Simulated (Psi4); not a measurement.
**CAM-B3LYP/cc-pwCVQZ (density fitting with def2-universal-jkfit, sweep point 8) run of CH3Br (bromomethane)**

Aim: the vertical singlet–triplet gap of CH3Br (bromomethane) at CAM-B3LYP/cc-pwCVQZ (density fitting with def2-universal-jkfit, sweep point 8), from 2 runs. Input form: a Python script.

The results are computed with Psi4 1.11.

### 1 The molecule

CH3Br has 5 atoms, charge 0, and is taken as a singlet. SMILES: `CBr`. The shape is that of a PBE0-D4/def2-TZVP optimisation.

Bond lengths: C1–Br2 1.933 Å, C1–H3 1.086 Å, C1–H4 1.086 Å, C1–H5 1.086 Å. Angles: Br2–C1–H3 108.0°, Br2–C1–H4 108.0°, Br2–C1–H5 108.0°, H3–C1–H4 110.9°, H3–C1–H5 110.9°, H4–C1–H5 110.9°.

### 2 The energy at CAM-B3LYP/cc-pwCVQZ (density fitting with def2-universal-jkfit, sweep point 8)

ch3br.py

```python
import psi4

psi4.set_memory('1600 MB')
psi4.set_num_threads(1)
psi4.core.set_output_file('run.log', False)

mol = psi4.geometry("""
C     -0.106300     0.123600     0.088400
Br     1.001100    -1.164400    -0.833200
H      0.516500     0.973700     0.351300
H     -0.506300    -0.354100     0.978000
H     -0.905000     0.421200    -0.584500
symmetry c1
""")

psi4.set_options({
    'puream': True,
    'scf_type': 'df',
    'dft_radial_points': 99,
    'dft_spherical_points': 590,
    'df_basis_scf': 'def2-universal-jkfit',
})

result = psi4.energy('cam-b3lyp/cc-pwCVQZ', molecule=mol)
print(f'total energy {result:.8f} hartree = {result * 27.211386:.5f} eV')
for k, v in sorted(psi4.core.scalar_variables().items()):
    print(f'{k:45s} {v:18.10f}')
```

Started as:

```sh
python ch3br.py
```

run.log, shortened:

```text
[...]
  Running in c1 symmetry.
[...]
  Nuclear repulsion =   89.459743213779106
[...]
  Multiplicity = 1
[...]
  Nalpha       = 22
  Nbeta        = 22
[...]
    Number of basis functions: 319
[...]
   @DF-RKS iter   1: -2613.72205702124347   -1.39988e+00   8.30677e-03 ADIIS/DIIS
[...]
   @DF-RKS iter   8: -2614.24648531438561   -3.35317e-08   1.02270e-07 DIIS
[...]
    Orbital Energies [Eh]
    ---------------------
    Doubly Occupied:
       1A   -482.831323     2A    -62.501140     3A    -56.314344
       4A    -56.310896     5A    -56.310896     6A    -10.299232
       7A     -8.751170     8A     -6.581424     9A     -6.570961
      10A     -6.570961    11A     -2.698135    12A     -2.695029
      13A     -2.695029    14A     -2.686538    15A     -2.686538
      16A     -0.893450    17A     -0.751281    18A     -0.517413
      19A     -0.517385    20A     -0.449828    21A     -0.342544
      22A     -0.342540
[...]
  @DF-RKS Final Energy: -2614.24648531438561
   => Energetics <=
    Nuclear Repulsion Energy =             89.4597432137791060
    One-Electron Energy =               -3814.2470245707067988
    Two-Electron Energy =                1186.7491044298740235
    DFT Exchange-Correlation Energy =     -76.2083083873318827
    Empirical Dispersion Energy =           0.0000000000000000
    VV10 Nonlocal Energy =                  0.0000000000000000
    Total Energy =                      -2614.2464853143856089
[...]
 Multipole Moments:
 ------------------------------------------------------------------------------------
     Multipole            Electronic (a.u.)      Nuclear  (a.u.)        Total (a.u.)
 ------------------------------------------------------------------------------------
 L = 1.  Multiply by 2.5417464519 to convert [e a0] to [Debye]
 Dipole X            :          4.2538353           -4.6833051           -0.4294699
 Dipole Y            :         -4.9477485            5.4472597            0.4995111
 Dipole Z            :         -3.5404367            3.8978624            0.3574256
 Magnitude           :                                                    0.7494724
[...]
```

The script printed:

```text
total energy -2614.24648531 hartree = -71137.27021 eV
CURRENT ENERGY                                  -2614.2464853144
CURRENT REFERENCE ENERGY                        -2614.2464853144
DD SOLVATION ENERGY                                 0.0000000000
DFT FUNCTIONAL TOTAL ENERGY                     -2614.2464853144
DFT TOTAL ENERGY                                -2614.2464853144
DFT VV10 ENERGY                                     0.0000000000
DFT XC ENERGY                                     -76.2083083873
GRID ELECTRONS ALPHA                               21.9999999685
GRID ELECTRONS BETA                                21.9999999685
GRID ELECTRONS TOTAL                               43.9999999371
NUCLEAR REPULSION ENERGY                           89.4597432138
ONE-ELECTRON ENERGY                             -3814.2470245707
PCM POLARIZATION ENERGY                             0.0000000000
PE ENERGY                                           0.0000000000
SCF ITERATION ENERGY                            -2614.2464853144
SCF ITERATIONS                                      8.0000000000
SCF TOTAL ENERGY                                -2614.2464853144
TWO-ELECTRON ENERGY                              1186.7491044299
XC GRID RADIAL POINTS                              99.0000000000
XC GRID SPHERICAL POINTS                          590.0000000000
XC GRID TOTAL POINTS                           278038.0000000000
```

It took 67 s on 1 thread of Intel Xeon at 2.70GHz, shared host; peak memory 1.8 GiB.

### 3 The triplet at the same level

calc.py

```python
import psi4

psi4.set_memory(1600000000)
psi4.set_num_threads(1)
psi4.core.set_output_file('output.dat', False)

geom = psi4.geometry("""
0 3
C     -0.106300     0.123600     0.088400
Br     1.001100    -1.164400    -0.833200
H      0.516500     0.973700     0.351300
H     -0.506300    -0.354100     0.978000
H     -0.905000     0.421200    -0.584500
symmetry c1
""")

psi4.set_options({
    'reference': 'uks',
    'puream': True,
    'scf_type': 'df',
    'dft_radial_points': 99,
    'dft_spherical_points': 590,
    'maxiter': 100,
    'df_basis_scf': 'def2-universal-jkfit',
})

result = psi4.energy('cam-b3lyp/cc-pwCVQZ')
print('E =', round(result, 9))
```

Started as:

```sh
python calc.py
```

output.dat, shortened:

```text
[...]
  Running in c1 symmetry.
[...]
  Nuclear repulsion =   89.459743213779106
[...]
  Multiplicity = 3
[...]
  Nalpha       = 23
  Nbeta        = 21
[...]
    Number of basis functions: 319
[...]
   @DF-UKS iter   1: -2613.44775918923006   -1.12558e+00   8.28964e-03 ADIIS/DIIS
[...]
   @DF-UKS iter  10: -2614.03546534589668   -1.20180e-07   1.94472e-07 DIIS
[...]
   @S^2 Observed:                2.005174401E+00
[...]
    Orbital Energies [Eh]
    ---------------------
    Alpha Occupied:
       1A   -482.896883     2A    -62.564327     3A    -56.379937
       4A    -56.375224     5A    -56.372905     6A    -10.235354
       7A     -8.816091     8A     -6.650030     9A     -6.637479
      10A     -6.631297    11A     -2.765619    12A     -2.763101
      13A     -2.758508    14A     -2.749295    15A     -2.749244
      16A     -0.940673    17A     -0.763503    18A     -0.518336
      19A     -0.502201    20A     -0.487153    21A     -0.424199
      22A     -0.386344    23A     -0.140393
    Alpha Virtual:
      24A      0.065476    25A      0.116039    26A      0.119858
[...]
  @DF-UKS Final Energy: -2614.03546534589668
   => Energetics <=
    Nuclear Repulsion Energy =             89.4597432137791060
    One-Electron Energy =               -3812.2937214417393079
    Two-Electron Energy =                1185.0102162624186803
    DFT Exchange-Correlation Energy =     -76.2117033803552175
    Empirical Dispersion Energy =           0.0000000000000000
    VV10 Nonlocal Energy =                  0.0000000000000000
    Total Energy =                      -2614.0354653458971370
[...]
 Multipole Moments:
 ------------------------------------------------------------------------------------
     Multipole            Electronic (a.u.)      Nuclear  (a.u.)        Total (a.u.)
 ------------------------------------------------------------------------------------
 L = 1.  Multiply by 2.5417464519 to convert [e a0] to [Debye]
 Dipole X            :          4.6060141           -4.6833051           -0.0772910
 Dipole Y            :         -5.3447446            5.4472597            0.1025151
 Dipole Z            :         -3.8119904            3.8978624            0.0858720
 Magnitude           :                                                    0.1544579
[...]
```

On the terminal:

```text
E = -2614.035465346
```

Run time: 2.5 min. Hardware: 1 thread of Intel Xeon at 2.70GHz, shared host; peak memory 1.8 GiB.

### 4 What came out

At CAM-B3LYP/cc-pwCVQZ (density fitting with def2-universal-jkfit, sweep point 8):

| quantity | value |
| --- | --- |
| singlet: total energy | -2614.24649 Eh |
| singlet: dipole moment | 1.90 D |
| singlet: HOMO energy | -9.32 eV |
| singlet: LUMO energy | 0.82 eV |
| singlet: HOMO–LUMO gap | 10.14 eV |
| triplet: total energy | -2614.03547 Eh |
| triplet: dipole moment | 0.39 D |
| triplet: HOMO energy (highest over α and β) | -3.82 eV |
| triplet: ⟨S²⟩ | 2.005 |
| vertical energy of the triplet above the singlet | 5.742 eV |

What this shows: At this shape the triplet lies 5.74 eV (132 kcal/mol) above the singlet.
